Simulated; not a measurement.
# GaGeTe2: from a guess to a relaxed structure

Where does this trial cell of GaGeTe2 go when cell and atoms are let free?

Computed with an electronic-structure code (DFT PBE, scalar-relativistic, plane waves, PAW, unless a step's input says otherwise).

### Step 1. Starting point

It takes space group I-4m2 (No. 119, tetragonal). Conventional cell: a = 5.374 Å, b = 5.374 Å, c = 7.154 Å, α = 90.00°, β = 90.00°, γ = 90.00°. Around Ga (site symmetry -4m2) lie 4 Te at 2.73 Å. Around Ge (site symmetry -4m2) lie 2 Te at 2.29 Å. Around Te (site symmetry 2mm) lie 1 Ge at 2.29 Å and 1 Te at 2.57 Å and 2 Ga at 2.73 Å.

Structure file:

```cif
data_structure
_symmetry_space_group_name_H-M 'P 1'
_symmetry_Int_Tables_number 1
_cell_length_a 5.2190
_cell_length_b 5.2190
_cell_length_c 5.2190
_cell_angle_alpha 118.019
_cell_angle_beta 118.019
_cell_angle_gamma 93.467
_cell_volume 103.32
loop_
_atom_site_label
_atom_site_type_symbol
_atom_site_fract_x
_atom_site_fract_y
_atom_site_fract_z
_atom_site_occupancy
Ga1 Ga 0.25000 0.75000 0.50000 1
Ge1 Ge 0.00000 0.00000 0.00000 1
Te1 Te 0.67940 0.67940 0.00000 1
Te2 Te 0.32060 0.32060 0.00000 1
```

Recipe of the guess: random cell by space group and Wyckoff sites (I-4m2, No. 119). Its size is a rough estimate.

### Step 2. Probe: one point on a coarse mesh

Input file input.yaml:

```yaml
crystal:
  lattice:
    - [-2.68723227, 2.68723227, 3.57703828]
    - [2.68723227, -2.68723227, 3.57703828]
    - [2.68723227, 2.68723227, -3.57703828]
  atoms:
    - { symbol: Ga, position: [0.25, 0.75, 0.5] }
    - { symbol: Ge, position: [0.0, 0.0, 0.0] }
    - { symbol: Te, position: [0.67939968, 0.67939968, 0.0] }
    - { symbol: Te, position: [0.32060032, 0.32060032, 0.0] }
basis:
  ecutwfc: 420
kpoints:
  mp_grid: { grid: [4, 4, 4] }
hamiltonian:
  xc: pbe
scf:
  occupations: { method: gaussian, width: 0.1 }
  lower_state_search: "off"
output:
  forces: true
  stress: true
  eigenvalues: true
```

The run is started by

```sh
> dft run input.yaml --threads 1 --pin off --max-ram 2560MiB --backend cpu --events-out ev --progress --plain --runs-dir out
```

Output, shortened:

```text
[...]
SCF converged after 7 iterations
Free energy (F): -22033.934812 eV
[...]
E sigma→0 (E₀):  -22033.929649 eV
Entropy (-TS):   -0.010327 eV (-2.582 meV/atom)
Fermi energy:    9.743137 eV
[...]
--- Forces (eV/Å), atoms counted from 1 ---
  atom   1  Ga     0.00000000     0.00000000     0.00000000
  atom   2  Ge     0.00000000     0.00000000     0.00000000
  atom   3  Te    -0.00000000    -0.00000000    -0.97318318
  atom   4  Te    -0.00000000     0.00000000     0.97318318
[...]
--- Stress (GPa, compression-positive) ---
        6.728530       0.000000       0.000000
        0.000000       6.728530      -0.000000
        0.000000      -0.000000      54.572067
  P = ⅓ Tr σ = 22.6764 GPa (226.764 kbar)
--- Band table (eV; the first three rows and the last of 13) ---
[...]
```

Run time: 6 s. Hardware: 1 thread of Intel Xeon at 2.70GHz, shared host; peak memory 0.38 GiB.

From the probe: pressure 22.7 GPa, largest force 0.97 eV/Å, gap on this mesh none (metal). A cheap, loose relaxation comes first.

### Step 3. A loose first relaxation

Edit input.yaml of step 2 so:

```diff
@@ -23 +23,6 @@
   eigenvalues: true
+relax:
+  adjacent_minimum: "off"
+  f_tol: 0.04
+  max_steps: 70
+  cell: { stress_tol: 0.4 }
```

The run is started by

```sh
> dft run input.yaml --threads 1 --pin off --max-ram 2560MiB --backend cpu --events-out ev --progress --plain --runs-dir out
```

Output:

```text
Warning: RAYON_NUM_THREADS=1 ignored (pool sized by the plan → 1); use --threads N
Engine: dft, x86_64-unknown-linux-gnu
Pseudopotentials: kind: paw
Pseudopotential: Ga, paw, valence charge 13, recommended cutoff 420 eV (normal), Ga.paw
Pseudopotential: Ge, paw, valence charge 14, recommended cutoff 420 eV (normal), Ge.paw
Pseudopotential: Te, paw, valence charge 16, recommended cutoff 420 eV (normal), Te.paw
Functional definition: PBE
  parameter kappa = 0.804
  parameter beta = 0.06672455060314922
  exchange = pbe_x(kappa = kappa, mu = beta*pi^2/3)
  correlation = pbe_c(beta = beta)
Crystal: 4 atoms, lattice volume = 103.322 Å³
Basis set: ecut = 420 eV, 2011 PW (Γ), exchange–correlation on 72×72×72 points (8 copies of the dense FFT grid, shifted against one another)
Bands: 36, of which v1, the nominal top of the filled ones, is band 30 counted from 1 (29 counted from 0)
Symmetry: 8 space group operations
Space group: I-4m2 (ITA 119), of the structure as read, at distance tolerance 4.7e-5 Å
k-points: 13 of 64 (time reversal used)
Non-local potential: Ga, projectors of the file, l = 0: 2, l = 1: 2, l = 2: 3, l = 3: 1
Non-local potential: Ge, projectors of the file, l = 0: 2, l = 1: 2, l = 2: 3, l = 3: 1
Non-local potential: Te, projectors of the file, l = 0: 2, l = 1: 2, l = 2: 2, l = 3: 2
PAW form: soft (Blöchl's): semilocal exchange-correlation on the pseudo side does not see the compensation charge
PAW one-centre angular grid: Ga, 590 points (default); XC on 64 Gauss nodes
PAW one-centre angular grid: Ge, 590 points (default); XC on 64 Gauss nodes
PAW one-centre angular grid: Te, 590 points (default); XC on 64 Gauss nodes
Initial density: superposition of atomic densities (neutral atoms: chi_scale 0, normalization atom), corrected by the library's trained network
Initial wavefunctions: pseudopotential atomic-orbital guess
Functional: x = pbe(κ = 0.804, μ = 0.2195149727645171), c = pbe(β = 0.06672455060314922)
SCF iter   1: F=—  HF=-22033.934553 eV  |F-HF|=—  |Δ(HF+E_count)|=         —  Δρ=3.17e-3  dr2=1.16e-2  ethr=1.77e-3  ⟨swp⟩=6.5  Hψ=1979  notcnv=0
preconditioner: auto → LDOS  [metal: Δε(μ)=0.062 eV  Ē_g=12.511 eV  σ=0.100 eV  W_gap=0.33  n_scr=26 (ndim 8)  ℏωp=19.7 eV  f_vac=0.056  D(μ)=2.04/eV (n_scr^D=14)  β→1.0]
SCF iter   2: F=—  HF=-22033.936106 eV  |F-HF|=—  |Δ(HF+E_count)|=   1.55e-3  Δρ=1.59e-3  dr2=3.41e-3  ethr=1.97e-5  ⟨swp⟩=2.0  Hψ=1002  notcnv=0  defer=4
SCF iter   3: F=—  HF=-22033.935202 eV  |F-HF|=—  |Δ(HF+E_count)|=   9.04e-4  Δρ=7.97e-4  dr2=8.26e-4  ethr=5.78e-6  ⟨swp⟩=2.0  Hψ=837  notcnv=0  defer=4
SCF iter   4: F=—  HF=-22033.934853 eV  |F-HF|=—  |Δ(HF+E_count)|=   3.50e-4  Δρ=2.69e-4  dr2=1.33e-4  ethr=1.40e-6  ⟨swp⟩=2.0  Hψ=637  notcnv=0  defer=4
SCF iter   5: F=—  HF=-22033.934817 eV  |F-HF|=—  |Δ(HF+E_count)|=   3.55e-5  Δρ=6.66e-5  dr2=6.03e-6  ethr=2.26e-7  ⟨swp⟩=2.0  Hψ=836  notcnv=0  defer=4
SCF iter   6: F=—  HF=-22033.934812 eV  |F-HF|=—  |Δ(HF+E_count)|=   4.91e-6  Δρ=1.73e-5  dr2=6.04e-7  ethr=1.02e-8  ⟨swp⟩=2.0  Hψ=642  notcnv=0  defer=4
SCF iter   7: F=-22033.934812 eV  HF=-22033.934812 eV  |F-HF|=1.95e-9  |Δ(HF+E_count)|=   4.88e-9  Δρ=5.45e-6  dr2=3.66e-8  ethr=1.69e-10  ⟨swp⟩=9.6  Hψ=2287  notcnv=0
SCF 1 converged in 7 iterations: F = -22033.934812 eV  dr2 = 3.66e-8
relax step   1: F+E_penalty+E_count = -22033.93481224 eV  Δ(F+E_penalty+E_count) = +0.000e0 eV  max|allowed force component| = 9.732e-1 eV/Å  Δτ_max = 0.0000 Å  P = +22.676 GPa  Ω = 103.322 Å³  (7 SCF iters, dr2 threshold 1.00e-7 eV, accepted)
Crystal: 4 atoms, lattice volume = 109.974 Å³
Basis set: ecut = 420 eV, 2109 PW (Γ), exchange–correlation on 72×72×72 points (8 copies of the dense FFT grid, shifted against one another)
Initial density: handed on by an earlier stage of this run
Initial wavefunctions: those handed on with the density
iter 1 solved again at ethr=1.11e-4 eV; its pass at ethr=3.10e-3 eV (dr2=6.54e-2 eV) is discarded
SCF iter   1: F=—  HF=-22035.287952 eV  |F-HF|=—  |Δ(HF+E_count)|=         —  Δρ=5.03e-3  dr2=6.88e-2  ethr=1.11e-4  ⟨swp⟩=2.0  Hψ=2384  notcnv=0
preconditioner: auto → LDOS  [insulator: Δε(μ)=0.130 eV  Ē_g=12.229 eV  σ=0.100 eV  W_gap=0.64  n_scr=26 (ndim 8)  ℏωp=19.1 eV  f_vac=0.059  D(μ)=1.83/eV (n_scr^D=14)  ε∞_Penn≈3.4  β→1.0]
SCF iter   2: F=—  HF=-22035.270695 eV  |F-HF|=—  |Δ(HF+E_count)|=   1.73e-2  Δρ=2.09e-3  dr2=5.83e-3  ethr=1.11e-4  ⟨swp⟩=2.1  Hψ=670  notcnv=0
SCF iter   3: F=—  HF=-22035.269801 eV  |F-HF|=—  |Δ(HF+E_count)|=   8.94e-4  Δρ=9.71e-4  dr2=2.09e-3  ethr=9.88e-6  ⟨swp⟩=2.0  Hψ=857  notcnv=0
SCF iter   4: F=—  HF=-22035.269249 eV  |F-HF|=—  |Δ(HF+E_count)|=   5.51e-4  Δρ=2.58e-4  dr2=1.75e-4  ethr=3.55e-6  ⟨swp⟩=2.0  Hψ=854  notcnv=0
SCF iter   5: F=—  HF=-22035.269228 eV  |F-HF|=—  |Δ(HF+E_count)|=   2.17e-5  Δρ=6.49e-5  dr2=8.34e-6  ethr=2.96e-7  ⟨swp⟩=2.0  Hψ=568  notcnv=0
SCF iter   6: F=-22035.269230 eV  HF=-22035.269230 eV  |F-HF|=3.38e-8  |Δ(HF+E_count)|=   2.34e-6  Δρ=1.47e-5  dr2=3.05e-7  ethr=6.78e-10  ⟨swp⟩=6.5  Hψ=2628  notcnv=0
SCF 2 converged in 6 iterations: F = -22035.269230 eV  dr2 = 3.05e-7
relax step   2: F+E_penalty+E_count = -22035.26922985 eV  Δ(F+E_penalty+E_count) = -1.334e0 eV  max|allowed force component| = 6.493e-1 eV/Å  Δτ_max = 0.0005 Å  P = +13.004 GPa  Ω = 109.974 Å³  energy of the carried Pulay correction = -1.406e-3 eV  (6 SCF iters, dr2 threshold 4.00e-7 eV, accepted)
Crystal: 4 atoms, lattice volume = 126.572 Å³
Basis set: ecut = 420 eV, 2485 PW (Γ), exchange–correlation on 72×72×72 points (8 copies of the dense FFT grid, shifted against one another)
iter 1 solved again at ethr=1.38e-4 eV; its pass at ethr=3.10e-3 eV (dr2=8.16e-2 eV) is discarded
SCF iter   1: F=—  HF=-22036.087203 eV  |F-HF|=—  |Δ(HF+E_count)|=         —  Δρ=4.81e-3  dr2=8.28e-2  ethr=1.38e-4  ⟨swp⟩=1.4  Hψ=2659  notcnv=0
preconditioner: auto → LDOS  [insulator: Δε(μ)=0.280 eV  Ē_g=11.665 eV  σ=0.100 eV  W_gap=0.73  n_scr=26 (ndim 8)  ℏωp=17.8 eV  f_vac=0.084  D(μ)=1.42/eV (n_scr^D=8)  ε∞_Penn≈3.3  β→1.0]
SCF iter   2: F=—  HF=-22036.074699 eV  |F-HF|=—  |Δ(HF+E_count)|=   1.25e-2  Δρ=3.22e-3  dr2=3.24e-2  ethr=1.38e-4  ⟨swp⟩=2.7  Hψ=952  notcnv=0
SCF iter   3: F=—  HF=-22036.066995 eV  |F-HF|=—  |Δ(HF+E_count)|=   7.70e-3  Δρ=1.05e-3  dr2=2.49e-3  ethr=5.49e-5  ⟨swp⟩=2.0  Hψ=911  notcnv=0  defer=1
SCF iter   4: F=—  HF=-22036.066262 eV  |F-HF|=—  |Δ(HF+E_count)|=   7.34e-4  Δρ=1.81e-4  dr2=6.59e-5  ethr=4.22e-6  ⟨swp⟩=2.0  Hψ=867  notcnv=0  defer=1
SCF iter   5: F=—  HF=-22036.066244 eV  |F-HF|=—  |Δ(HF+E_count)|=   1.74e-5  Δρ=5.06e-5  dr2=3.81e-6  ethr=1.12e-7  ⟨swp⟩=2.1  Hψ=620  notcnv=0  defer=1
SCF iter   6: F=—  HF=-22036.066245 eV  |F-HF|=—  |Δ(HF+E_count)|=   1.34e-6  Δρ=1.87e-5  dr2=4.17e-7  ethr=6.78e-10  ⟨swp⟩=8.8  Hψ=2595  notcnv=0
SCF iter   7: F=-22036.066245 eV  HF=-22036.066245 eV  |F-HF|=2.22e-8  |Δ(HF+E_count)|=   6.32e-8  Δρ=7.20e-6  dr2=5.23e-8  ethr=6.78e-10  ⟨swp⟩=5.8  Hψ=1979  notcnv=0
SCF 3 converged in 7 iterations: F = -22036.066245 eV  dr2 = 5.23e-8
relax step   3: F+E_penalty+E_count = -22036.06624540 eV  Δ(F+E_penalty+E_count) = -7.970e-1 eV  max|allowed force component| = 1.424e-1 eV/Å  Δτ_max = 0.0057 Å  P = +3.592 GPa  Ω = 126.572 Å³  energy of the carried Pulay correction = -4.560e-3 eV  (7 SCF iters, dr2 threshold 4.00e-7 eV, accepted)
[... 12 lines left out ...]
relax step   4: F+E_penalty+E_count = -22036.19883262 eV  Δ(F+E_penalty+E_count) = -1.326e-1 eV  max|allowed force component| = 6.232e-2 eV/Å  Δτ_max = 0.0010 Å  P = +0.989 GPa  Ω = 131.876 Å³  energy of the carried Pulay correction = -5.475e-3 eV  (6 SCF iters, dr2 threshold 4.00e-7 eV, accepted)
[... 10 lines left out ...]
relax step   5: F+E_penalty+E_count = -22036.21896112 eV  Δ(F+E_penalty+E_count) = -2.013e-2 eV  max|allowed force component| = 2.953e-2 eV/Å  Δτ_max = 0.0014 Å  P = +0.154 GPa  Ω = 133.406 Å³  energy of the carried Pulay correction = -5.732e-3 eV  (5 SCF iters, dr2 threshold 4.00e-7 eV, accepted)
[... 9 lines left out ...]
relax step   6: F+E_penalty+E_count = -22036.22204681 eV  Δ(F+E_penalty+E_count) = -3.086e-3 eV  max|allowed force component| = 7.800e-3 eV/Å  Δτ_max = 0.0029 Å  P = +0.115 GPa  Ω = 132.462 Å³  energy of the carried Pulay correction = -5.574e-3 eV  (5 SCF iters, dr2 threshold 4.00e-7 eV, accepted)
[... 13 lines left out ...]
relax step   7: F+E_penalty+E_count = -22036.24450779 eV  Δ(F+E_penalty+E_count) = -2.246e-2 eV  max|allowed force component| = 3.394e-3 eV/Å  Δτ_max = 0.0000 Å  P = +0.447 GPa  Ω = 132.462 Å³  stress off target by 7.53e-1 GPa  SCF on the basis re-selected at this cell (its energy is not comparable with the rows above)  (8 SCF iters)
[... 11 lines left out ...]
relax step   8: F+E_penalty+E_count = -22036.24691534 eV  Δ(F+E_penalty+E_count) = -2.408e-3 eV  max|allowed force component| = 7.516e-4 eV/Å  Δτ_max = 0.0011 Å  P = +0.027 GPa  Ω = 134.192 Å³  energy of the carried Pulay correction = -2.683e-4 eV  (5 SCF iters, dr2 threshold 4.00e-7 eV, accepted)
iter 1 solved again at ethr=2.26e-7 eV; its pass at ethr=3.10e-3 eV (dr2=1.33e-4 eV) is discarded
SCF iter   1: F=—  HF=-22036.241019 eV  |F-HF|=—  |Δ(HF+E_count)|=         —  Δρ=3.70e-4  dr2=6.25e-6  ethr=2.26e-7  ⟨swp⟩=3.3  Hψ=3139  notcnv=0
preconditioner: auto → LDOS  [insulator: Δε(μ)=0.215 eV  Ē_g=11.403 eV  σ=0.100 eV  W_gap=0.83  n_scr=26 (ndim 8)  ℏωp=17.3 eV  f_vac=0.086  D(μ)=1.71/eV (n_scr^D=8)  ε∞_Penn≈3.3  β→1.0]
SCF iter   2: F=—  HF=-22036.247172 eV  |F-HF|=—  |Δ(HF+E_count)|=   6.15e-3  Δρ=2.86e-5  dr2=2.49e-6  ethr=1.06e-8  ⟨swp⟩=2.8  Hψ=698  notcnv=0
SCF iter   3: F=—  HF=-22036.247165 eV  |F-HF|=—  |Δ(HF+E_count)|=   7.06e-6  Δρ=1.89e-5  dr2=4.34e-7  ethr=4.22e-9  ⟨swp⟩=2.0  Hψ=660  notcnv=0
SCF iter   4: F=—  HF=-22036.247175 eV  |F-HF|=—  |Δ(HF+E_count)|=   9.27e-6  Δρ=1.24e-5  dr2=1.72e-7  ethr=7.36e-10  ⟨swp⟩=2.0  Hψ=661  notcnv=0
SCF iter   5: F=—  HF=-22036.247175 eV  |F-HF|=—  |Δ(HF+E_count)|=   2.58e-7  Δρ=1.82e-6  dr2=5.19e-9  ethr=2.92e-10  ⟨swp⟩=2.0  Hψ=660  notcnv=0
SCF iter   6: F=-22036.247175 eV  HF=-22036.247175 eV  |F-HF|=9.64e-10  |Δ(HF+E_count)|=   3.01e-8  Δρ=9.50e-7  dr2=1.50e-9  ethr=4.34e-12  ⟨swp⟩=5.5  Hψ=1799  notcnv=0
SCF 9 converged in 6 iterations: F = -22036.247175 eV  dr2 = 1.50e-9
relax step   9: F+E_penalty+E_count = -22036.24717492 eV  Δ(F+E_penalty+E_count) = -2.596e-4 eV  max|allowed force component| = 7.834e-4 eV/Å  Δτ_max = 0.0000 Å  P = +0.024 GPa  Ω = 134.192 Å³  stress off target by 5.39e-2 GPa  SCF on the basis re-selected at this cell (its energy is not comparable with the rows above)  (6 SCF iters)
basis re-selected at this cell: Δ(F+E_penalty+E_count) = -2.596e-4 eV, ΔP = -0.003 GPa vs the last step (what re-selecting the basis moved, of the pressure what is left beyond the Pulay correction that the steps carried, after the strain that the cell walked since its last selection, with what the two solves' SCF thresholds leave and, on support functions, any second-order correction that the steps lacked; it is no measure of the basis error at this ecutwfc). This SCF's stress stands 5.39e-2 GPa from its target on what of the cell is left free (relax.cell.stress_tol is 4.00e-1 GPa) and its largest allowed force component is 7.83e-4 eV/Å (relax.f_tol is 4.00e-2 eV/Å): within both
SCF converged after 6 iterations
Free energy (F): -22036.247175 eV
Harris-Foulkes:  -22036.247175 eV  (|F-HF|=9.64e-10)
Internal energy: -22036.238635 eV  (E = F + TS)
E sigma→0 (E₀):  -22036.242905 eV
Entropy (-TS):   -0.008540 eV (-2.135 meV/atom)
Fermi energy:    6.429898 eV
--- Per-component energies (eV) ---
  E_band       = -862.412540
  E_kinetic    = 581.934715
  E_local      = -7860.873928  (includes V_loc(G=0)·N_el)
  E_nonlocal   = 216.022389
  E_hartree    = 3998.654440
  E_xc         = -390.471702
  E_vxc        = -326.548943  (∫ρ·V_xc dr)
  E_paw        = -13325.543475  (= ΣΔE_a)
  E_vpaw       = -1470.255205  (= ΣTr[D̂ρ^β])
  E_aug_tail   = -0.000163  (compensation charges beyond the density's cutoff)
  E_ewald      = -5255.960911
  E_smearing   = -0.008540  (= −TS)
  E_closure    = -0.000000  (closes the sum)
  Σ components = -22036.247175   (vs F -22036.247175, Δ=0.00e0)
--- Forces (eV/Å), atoms counted from 1 ---
  atom   1  Ga     0.00000000     0.00000000     0.00000000
  atom   2  Ge     0.00000000     0.00000000     0.00000000
  atom   3  Te    -0.00000000     0.00000000    -0.00078341
  atom   4  Te    -0.00000000     0.00000000     0.00078341
  max |Σ_I F_I| component: 1.80e-16 eV/Å
--- Stress (GPa, compression-positive) ---
        0.009007       0.000000       0.000000
        0.000000       0.009007       0.000000
        0.000000      -0.000000       0.053884
  P = ⅓ Tr σ = 0.0240 GPa (0.240 kbar)
--- Band table (eV; the first three rows and the last of 13) ---
  k-point 0: bands = ["-30.7995", "-30.7398", "-30.7398", "-30.7296", "-30.6210", "-30.6210", "-30.5395", "-30.5352", "-30.5216", "-30.5161", "-18.8564", "-18.8562", "-18.8496", "-18.8296", "-18.8296", "-8.4733", "-8.4604", "-8.4367", "-8.4367", "-8.4078", "-6.2451", "-3.8990", "-1.5929", "2.1710", "2.9057", "2.9057", "3.7811", "4.2556", "4.8508", "4.8508", "6.0419", "6.0419", "8.2712", "10.3684", "10.6179", "13.3483"]
  k-point 1: bands = ["-30.7994", "-30.7399", "-30.7398", "-30.7297", "-30.6210", "-30.6209", "-30.5389", "-30.5357", "-30.5213", "-30.5162", "-18.8564", "-18.8562", "-18.8496", "-18.8296", "-18.8295", "-8.4626", "-8.4546", "-8.4382", "-8.4366", "-8.4087", "-6.0189", "-4.1510", "-1.7662", "0.3780", "3.6532", "3.9095", "4.0629", "4.1832", "4.9898", "5.6369", "5.6545", "6.8270", "9.4686", "10.7446", "11.2285", "12.0117"]
  k-point 2: bands = ["-30.7992", "-30.7399", "-30.7397", "-30.7298", "-30.6210", "-30.6209", "-30.5382", "-30.5363", "-30.5211", "-30.5163", "-18.8563", "-18.8562", "-18.8496", "-18.8296", "-18.8295", "-8.4512", "-8.4489", "-8.4401", "-8.4367", "-8.4096", "-5.7484", "-4.3735", "-1.9033", "-0.6286", "3.3033", "4.1527", "4.3388", "4.3737", "5.5491", "6.2686", "7.9623", "8.1834", "8.6575", "8.8850", "10.3627", "12.5880"]
  k-point 12: bands = ["-30.7990", "-30.7398", "-30.7398", "-30.7301", "-30.6209", "-30.6209", "-30.5375", "-30.5370", "-30.5208", "-30.5168", "-18.8564", "-18.8561", "-18.8497", "-18.8295", "-18.8295", "-8.4849", "-8.4587", "-8.4359", "-8.4359", "-8.4076", "-5.3090", "-4.9323", "-2.3062", "2.0040", "2.0040", "2.3663", "4.6977", "4.8494", "5.7041", "5.7041", "7.7580", "7.7580", "8.4741", "10.5237", "11.9968", "11.9968"]
--- Relaxed structure (7 steps of the walk, 7 accepted, 2 SCFs on fresh bases) ---
  F+E_penalty+E_count = -22036.24717492 eV   max|allowed force component| = 7.834e-4 eV/Å   (the final SCF, on the basis selected at the relaxed cell)
  cell:  # Å, volume = 134.1917 Å³
    - [-2.84984471011353, 2.84984471011353, 4.130697081320295]
    - [2.84984471011353, -2.84984471011353, 4.130697081320295]
    - [2.84984471011353, 2.84984471011353, -4.130697081320295]
  atoms:
    - { symbol: Ga, position: [0.24999999999999997, 0.75, 0.49999999999999994] }
    - { symbol: Ge, position: [1.5155026136392265e-20, 1.5155026136391648e-20, -3.89703718190523e-34] }
    - { symbol: Te, position: [0.6780898536158512, 0.6780898536158512, 1.4774350001219916e-33] }
    - { symbol: Te, position: [0.3219101463841489, 0.3219101463841489, 1.0140405046625494e-33] }
```

Run time: 60 s. Hardware: 1 thread of Intel Xeon at 2.70GHz, shared host; peak memory 0.44 GiB.

Relaxation path:

```
step  E - E(step 1) (eV/cell)  largest force component (eV/Å)  pressure (GPa)  volume (Å³)
   1                   0.0000                          0.9732           22.68       103.32
   2                  -1.3344                          0.6493           13.00       109.97
   3                  -2.1314                          0.1424            3.59       126.57
   4                  -2.2640                          0.0623            0.99       131.88
   5                  -2.2841                          0.0295            0.15       133.41
   6                  -2.2872                          0.0078            0.11       132.46
   7                  -2.3097                          0.0034            0.45       132.46
   8                  -2.3121                          0.0008            0.03       134.19
   9                  -2.3124                          0.0008            0.02       134.19
```

Step 1 is the start. Steps 7, 9 each repeat the geometry before them on a plane-wave basis chosen anew, so the energy can jump there without any move.

Lengths and angles in the start's conventional setting:

|  | before | after | change |
| --- | --- | --- | --- |
| a (Å) | 5.374 | 5.700 | +6.1 % |
| b (Å) | 5.374 | 5.700 | +6.1 % |
| c (Å) | 7.154 | 8.261 | +15.5 % |
| volume (Å³/atom) | 25.83 | 33.55 | +29.9 % |
| shortest distance (Å) | 2.294 | 2.659 | +15.9 % |
| space group (0.01 Å) | I-4m2 | I-4m2 | same |

Forces and stress were held to the start's 8 operations: a distortion of lower symmetry was not tested.

(Part 1 of 2 ends here.)
